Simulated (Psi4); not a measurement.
**SiClOF2 (SMILES [O][Si](F)(F)Cl) at UM06-L/def2-SVP**

What is the vertical doublet–quartet gap of SiClOF2 at UM06-L/def2-SVP? 

The calculation is run with Psi4 1.11.

8 further runs of the same task are left out: 7 that didn't finish, 1 set aside as unsound or not needed.

## 1. The molecule

SiClOF2 has 5 atoms, charge 0, and is taken as a doublet. As SMILES, `[O][Si](F)(F)Cl`. Geometry: relaxed at PBE0-D4/def2-TZVP.

Bond lengths: O1–Si2 1.641 Å, Si2–F3 1.569 Å, Si2–F4 1.569 Å, Si2–Cl5 2.005 Å. Angles: O1–Si2–F3 112.3°, O1–Si2–F4 112.3°, O1–Si2–Cl5 102.8°, F3–Si2–F4 106.3°, F3–Si2–Cl5 111.7°, F4–Si2–Cl5 111.7°.

## 2. Energy and gradient at UM06-L/def2-SVP

clf2osi.xyz reads:

```xyz
5
ClF2OSi
O     -0.173100     0.048700     1.622400
Si     0.071000    -0.092200     0.005600
F     -0.374600    -1.493300    -0.542700
F      1.581700     0.074400    -0.383900
Cl    -1.055100     1.388700    -0.742800
```

calc.py reads:

```python
import psi4

psi4.set_memory('2200 MB')
psi4.set_num_threads(1)
psi4.core.set_output_file('run.log', False)

with open('clf2osi.xyz') as f:
    atoms = ''.join(f.readlines()[2:])
geom = psi4.geometry('0 2\n' + atoms + 'symmetry c1\nno_reorient\nno_com')

psi4.set_options({
    'basis': 'def2-SVP',
    'reference': 'uks',
    'puream': True,
    'e_convergence': 1e-09,
    'd_convergence': 1e-08,
    'scf_type': 'pk',
    'dft_radial_points': 99,
    'dft_spherical_points': 590,
    'maxiter': 100,
})

e_tot, wfn = psi4.gradient("m06-l", return_wfn=True)
psi4.oeprop(wfn, "MAYER_INDICES", "MULLIKEN_CHARGES", "QUADRUPOLE")
print('gradient / Eh bohr^-1')
print(e_tot.np.round(6))
print(f'energy = {wfn.energy():.10f} Eh')
```

The run is started by

```bash
$ python calc.py
```

run.log:

```text
[...]
  Running in c1 symmetry.
[...]
  Nuclear repulsion =  309.297036644550076
[...]
  Multiplicity = 2
[...]
  Nalpha       = 29
  Nbeta        = 28
[...]
    Number of basis functions: 78
[...]
   @UKS iter   1: -1023.73448464643263    1.13446e-01   1.23837e-02 ADIIS/DIIS
[...]
   @UKS iter  20: -1024.24363752941417    0.00000e+00   2.12832e-09 DIIS
[...]
   @S^2 Observed:                7.539079632E-01
[...]
  @UKS Final Energy: -1024.24363752941417
   => Energetics <=
    Nuclear Repulsion Energy =            309.2970366445500758
    One-Electron Energy =               -2033.6127030177885899
    Two-Electron Energy =                 778.8911996242371742
    DFT Exchange-Correlation Energy =     -78.8191707804129891
    Empirical Dispersion Energy =           0.0000000000000000
    VV10 Nonlocal Energy =                  0.0000000000000000
    Total Energy =                      -1024.2436375294141726
[...]
  -Total Gradient:
     Atom            X                  Y                   Z
    ------   -----------------  -----------------  -----------------
       1        0.002505378087    -0.002171016001    -0.009438456889
       2        0.008383622323    -0.009426944015    -0.008212790593
       3        0.006666904791     0.019493372995     0.008557892230
       4       -0.021354703990    -0.002864524662     0.006343451631
       5        0.004048970719    -0.005284828416     0.002265194376
[...]
 Multipole Moments:
 ------------------------------------------------------------------------------------
     Multipole            Electronic (a.u.)      Nuclear  (a.u.)        Total (a.u.)
 ------------------------------------------------------------------------------------
 L = 1.  Multiply by 2.5417464519 to convert [e a0] to [Debye]
 Dipole X            :         14.0197477          -14.1041599           -0.0844122
 Dipole Y            :        -18.6475718           18.7774526            0.1298808
 Dipole Z            :         14.7092406          -14.9465998           -0.2373592
 Magnitude           :                                                    0.2834322
 L = 2.  Multiply by 1.3450342976 to convert [e a0^2] to [Debye ang]
 Quadrupole XX       :       -183.4102685          153.6064807          -29.8037878
 Quadrupole XY       :         66.9317173          -67.7579694           -0.8262521
[...]
  Mulliken Charges: (a.u.)
   Center  Symbol    Alpha    Beta     Spin     Total
       1     O     4.61492  3.67599  0.93893 -0.29090
       2    SI     6.39238  6.43125 -0.03886  1.17637
       3     F     4.66870  4.66378  0.00492 -0.33248
       4     F     4.66864  4.66372  0.00492 -0.33237
       5    CL     8.65536  8.56526  0.09009 -0.22062
   Total alpha = 29.00000, Total beta = 28.00000, Total charge = -0.00000
  Mayer Bond Indices:
  Total Bond Index:
[...]
```

Standard output:

```text
gradient / Eh bohr^-1
[[ 0.002505 -0.002171 -0.009438]
 [ 0.008384 -0.009427 -0.008213]
 [ 0.006667  0.019493  0.008558]
 [-0.021355 -0.002865  0.006343]
 [ 0.004049 -0.005285  0.002265]]
energy = -1024.2436375294 Eh
```

Wall time 52 s (1 thread of AMD EPYC 7R43 (Zen 3), shared host); peak memory 1.4 GiB.

## 3. The quartet, same level

input.inp reads:

```
memory 2200 mb

molecule mol {
  0 4
  O     -0.173100     0.048700     1.622400
  Si     0.071000    -0.092200     0.005600
  F     -0.374600    -1.493300    -0.542700
  F      1.581700     0.074400    -0.383900
  Cl    -1.055100     1.388700    -0.742800
  symmetry c1
  no_reorient
  no_com
}

set {
  basis                def2-SVP
  reference            uks
  puream               true
  e_convergence        1e-09
  d_convergence        1e-08
  scf_type             pk
  dft_radial_points    99
  dft_spherical_points 590
  maxiter              100
}

e, wfn = gradient('m06-l', return_wfn=True)
oeprop(wfn, 'MULLIKEN_CHARGES', 'QUADRUPOLE', 'MAYER_INDICES', title='M06-L')
```

The run is started by

```bash
$ psi4 -i input.inp -o input.out -n 1
```

input.out (excerpt; [...] marks lines left out):

```text
[...]
  Running in c1 symmetry.
[...]
  Nuclear repulsion =  309.297036644550076
[...]
  Multiplicity = 4
[...]
  Nalpha       = 30
  Nbeta        = 27
[...]
    Number of basis functions: 78
[...]
   @UKS iter   1: -1023.08184141853678    7.66089e-01   1.45071e-02 ADIIS/DIIS
[...]
   @UKS iter  23: -1023.91488850505004   -7.95808e-13   4.07066e-09 DIIS
[...]
   @S^2 Observed:                3.758633011E+00
[...]
  @UKS Final Energy: -1023.91488850505004
   => Energetics <=
    Nuclear Repulsion Energy =            309.2970366445500758
    One-Electron Energy =               -2033.6168054650404429
    Two-Electron Energy =                 779.1768850058235785
    DFT Exchange-Correlation Energy =     -78.7720046903831417
    Empirical Dispersion Energy =           0.0000000000000000
    VV10 Nonlocal Energy =                  0.0000000000000000
    Total Energy =                      -1023.9148885050500439
[...]
  -Total Gradient:
     Atom            X                  Y                   Z
    ------   -----------------  -----------------  -----------------
       1        0.020912193151    -0.014042037824    -0.119015452691
       2       -0.043350739038     0.049412352673     0.047896334965
       3        0.018273841796     0.070663415908     0.019156879074
       4       -0.074592844987    -0.003662102984     0.011669706932
       5        0.078946540064    -0.102512559343     0.039554376924
[...]
 Multipole Moments:
 ------------------------------------------------------------------------------------
     Multipole            Electronic (a.u.)      Nuclear  (a.u.)        Total (a.u.)
 ------------------------------------------------------------------------------------
 L = 1.  Multiply by 2.5417464519 to convert [e a0] to [Debye]
 Dipole X            :         13.6540040          -14.1041599           -0.4501559
 Dipole Y            :        -18.2390230           18.7774526            0.5384297
 Dipole Z            :         15.1803791          -14.9465998            0.2337793
 Magnitude           :                                                    0.7397294
 L = 2.  Multiply by 1.3450342976 to convert [e a0^2] to [Debye ang]
 Quadrupole XX       :       -184.3404514          153.6064807          -30.7339707
 Quadrupole XY       :         66.8679895          -67.7579694           -0.8899799
[...]
  Mulliken Charges: (a.u.)
   Center  Symbol    Alpha    Beta     Spin     Total
[...]
```

It took 60 s on 1 thread of AMD EPYC 7R43 (Zen 3), shared host; peak memory 1.5 GiB.

## 4. Outcome

Level: UM06-L/def2-SVP.

| quantity | value |
| --- | --- |
| doublet: total energy | -1024.24364 Eh |
| doublet: dipole moment | 0.72 D |
| doublet: HOMO energy (highest over α and β) | -8.57 eV |
| doublet: LUMO energy (lowest over α and β) | -6.74 eV |
| doublet: ⟨S²⟩ | 0.754 |
| doublet: largest force on an atom | 1.155 eV/Å |
| quartet: total energy | -1023.91489 Eh |
| quartet: dipole moment | 1.88 D |
| quartet: HOMO energy (highest over α and β) | -0.18 eV |
| quartet: ⟨S²⟩ | 3.759 |
| quartet: largest force on an atom | 6.957 eV/Å |
| vertical energy of the quartet above the doublet | 8.946 eV |

What this shows: At this shape the quartet lies 8.95 eV (206 kcal/mol) above the doublet. The largest force (doublet) is 1.15 eV/Å: the shape isn't a stationary point for this species at this level. Mulliken charges (doublet) run from -0.33 on F3 to +1.18 on Si2; they depend strongly on the basis.
